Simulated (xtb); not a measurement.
# C4H11GeN (SMILES [GeH3][NH]C1CCC1) at GFN2-xTB

Wanted: a geometry optimisation of C4H11GeN. 

Program for the calculation: xtb 6.7.1 later snapshot.

### 1 Starting point

C4H11GeN: 17 atoms, total charge 0, spin state singlet. As SMILES, `[GeH3][NH]C1CCC1`. All atoms were displaced at random from a relaxed shape. The run starts from this shape.

Some bond lengths: Ge1–N2 1.882 Å, N2–C3 1.344 Å, C3–C4 1.717 Å, C4–C5 1.506 Å, C3–C6 1.576 Å, C5–C6 1.556 Å, Ge1–H7 1.429 Å, Ge1–H8 1.454 Å, Ge1–H9 1.476 Å, N2–H10 1.030 Å, C3–H11 1.025 Å, C4–H12 1.097 Å, C4–H13 1.016 Å, C5–H14 1.009 Å, C5–H15 1.091 Å, C6–H16 1.079 Å. Some angles: Ge1–N2–C3 123.1°, N2–C3–C4 112.8°, N2–C3–C6 117.7°, C4–C3–C6 85.4°, C3–C4–C5 87.1°, C4–C5–C6 93.8°, C3–C6–C5 90.6°, Ge1–N2–H10 105.3°, C3–N2–H10 114.5°, N2–Ge1–H7 114.5°.

### 2 A structure relaxation at GFN2-xTB

Input file xtb.inp:

```
$opt
   hessian=lindh-d2
$end
```

Input file mol.xyz:

```xyz
17
C4H11GeN
Ge     0.85928000    -2.17569000     1.21726000
N      1.11632000    -0.52326000     0.35488000
C      0.26627000    -0.03667000    -0.56599000
C      0.35784000     1.67147000    -0.71817000
C     -1.14408000     1.68565000    -0.61475000
C     -1.22728000     0.21038000    -0.12686000
H      0.57468000    -3.26565000     0.33724000
H      2.04806000    -2.33074000     2.04003000
H     -0.36912000    -2.09730000     2.03127000
H      2.10532000    -0.51646000     0.06802000
H      0.21061000    -0.51609000    -1.47047000
H      0.73385000     1.85918000    -1.73198000
H      0.88346000     2.00275000     0.08516000
H     -1.43195000     2.43715000    -0.00648000
H     -1.70426000     1.75844000    -1.54821000
H     -1.23897000     0.15569000     0.95053000
H     -1.98325000    -0.37944000    -0.39463000
```

The run is started by

```bash
xtb mol.xyz -I xtb.inp --gfn 2 -o tight > out.txt 2> xtb.err
```

Output:

```text
* xtb version 6.7.1
[...]
          :  # basis functions                  41          :
[...]
          :  # electrons                        36          :
[...]
          :  Hamiltonian                  GFN2-xTB          :
[...]
          :  net charge                          0          :
          :  unpaired electrons                  0          :
[...]
   *** convergence criteria satisfied after 11 iterations ***
[...]
   *** GEOMETRY OPTIMIZATION CONVERGED AFTER 9 ITERATIONS ***
[...]
   *** convergence criteria satisfied after 3 iterations ***
[...]
         ::                     SUMMARY                     ::
         :::::::::::::::::::::::::::::::::::::::::::::::::::::
         :: total energy             -19.003059174201 Eh    ::
         :: gradient norm              0.000163566268 Eh/a0 ::
         :: HOMO-LUMO gap              6.793819942299 eV    ::
         ::.................................................::
         :: SCC energy               -19.229570680849 Eh    ::
         :: -> isotropic ES            0.008135790130 Eh    ::
         :: -> anisotropic ES          0.004007301815 Eh    ::
         :: -> anisotropic XC          0.011361307613 Eh    ::
         :: -> dispersion             -0.011069602399 Eh    ::
         :: repulsion energy           0.226511506649 Eh    ::
         :: add. restraining           0.000000000000 Eh    ::
         :: total charge               0.000000000000 e     ::
         :::::::::::::::::::::::::::::::::::::::::::::::::::::
[...]
        18        2.0000           -0.3651816              -9.9371 (HOMO)
        19                         -0.1155133              -3.1433 (LUMO)
[...]
     #   Z          covCN         q      C6AA      α(0)
     1  32          3.681     0.140   169.081    23.351
     2   7          2.602    -0.289    27.463     7.783
     3   6          4.009     0.060    19.508     6.274
     4   6          3.997    -0.070    21.757     6.627
     5   6          3.996    -0.058    21.537     6.593
     6   6          3.998    -0.065    21.673     6.614
     7   1          0.936    -0.033     3.707     3.010
     8   1          0.940    -0.029     3.604     2.968
     9   1          0.939    -0.022     3.475     2.914
    10   1          0.861     0.149     1.409     1.859
    11   1          0.923     0.004     2.992     2.705
    12   1          0.925     0.026     2.648     2.545
    13   1          0.925     0.044     2.394     2.419
    14   1          0.925     0.033     2.542     2.493
[...]
     #   Z sym  total        # sym  WBO       # sym  WBO       # sym  WBO
 ---------------------------------------------------------------------------
     1  32      3.711 --     2      1.116     8      0.855     9      0.852
                             7      0.837
     2   7      3.251 --     1      1.116     3      1.012    10      0.942
     3   6      3.978 --     2      1.012     6      0.995     4      0.984
                            11      0.967
     4   6      3.992 --     5      1.004     3      0.984    12      0.982
                            13      0.980
     5   6      3.992 --     4      1.004     6      1.003    14      0.983
                            15      0.983
     6   6      3.992 --     5      1.003     3      0.995    17      0.980
                            16      0.974
     7   1      0.999 --     1      0.837
     8   1      0.999 --     1      0.855
[...]
molecular dipole:
                 x           y           z       tot (Debye)
 q only:        0.002       0.144      -0.091
   full:        0.082       0.190      -0.437       1.228
molecular quadrupole (traceless):
[...]
          | TOTAL ENERGY              -19.003059174201 Eh   |
          | GRADIENT NORM               0.000163566268 Eh/α |
          | HOMO-LUMO GAP               6.793819942299 eV   |
           -------------------------------------------------
[...]
```

Standard error:

```text
normal termination of xtb
```

Run time: 0.078 s. Hardware: 1 thread of Arm Neoverse V2, shared host.

Steps, from the record of the run:

| step | energy from the first frame kept (eV) |
| --- | --- |
| 0 | 0.0000 |
| 1 | -1.1056 |
| 2 | -1.3209 |
| 3 | -1.3372 |
| 4 | -1.3413 |
| 5 | -1.3420 |
| 6 | -1.3421 |
| 7 | -1.3421 |
| 8 | -1.3421 |

After the run. Some bond lengths: Ge1–N2 1.810 Å, N2–C3 1.445 Å, C3–C4 1.541 Å, C4–C5 1.535 Å, C3–C6 1.535 Å, C5–C6 1.535 Å, Ge1–H7 1.510 Å, Ge1–H8 1.492 Å, Ge1–H9 1.493 Å, N2–H10 1.013 Å, C3–H11 1.099 Å, C4–H12 1.088 Å, C4–H13 1.088 Å, C5–H14 1.088 Å, C5–H15 1.088 Å, C6–H16 1.088 Å. Some angles: Ge1–N2–C3 123.3°, N2–C3–C4 115.5°, N2–C3–C6 115.3°, C4–C3–C6 89.0°, C3–C4–C5 89.0°, C4–C5–C6 89.2°, C3–C6–C5 89.3°, Ge1–N2–H10 114.0°, C3–N2–H10 109.9°, N2–Ge1–H7 115.8°.

### 3 Outcome

Level: GFN2-xTB.

```
                      quantity          value
       total energy at the end   -19.00306 Eh
                 dipole moment         1.23 D
                   HOMO energy       -9.94 eV
                   LUMO energy       -3.14 eV
                 HOMO–LUMO gap        6.79 eV
             dispersion energy  -29.06 kJ/mol
mean polarisability (D4 model)     85.6 bohr³
```

**Reading.** At the final geometry: Some bond lengths: Ge1–N2 1.810 Å, N2–C3 1.445 Å, C3–C4 1.541 Å, C4–C5 1.535 Å, C3–C6 1.535 Å, C5–C6 1.535 Å, Ge1–H7 1.510 Å, Ge1–H8 1.492 Å, Ge1–H9 1.493 Å, N2–H10 1.013 Å, C3–H11 1.099 Å, C4–H12 1.088 Å, C4–H13 1.088 Å, C5–H14 1.088 Å, C5–H15 1.088 Å, C6–H16 1.088 Å. Some angles: Ge1–N2–C3 123.3°, N2–C3–C4 115.5°, N2–C3–C6 115.3°, C4–C3–C6 89.0°, C3–C4–C5 89.0°, C4–C5–C6 89.2°, C3–C6–C5 89.3°, Ge1–N2–H10 114.0°, C3–N2–H10 109.9°, N2–Ge1–H7 115.8°. The optimisation took 9 steps and changed the energy by -1.342 eV. Mulliken charges run from -0.29 on N2 to +0.15 on H10.
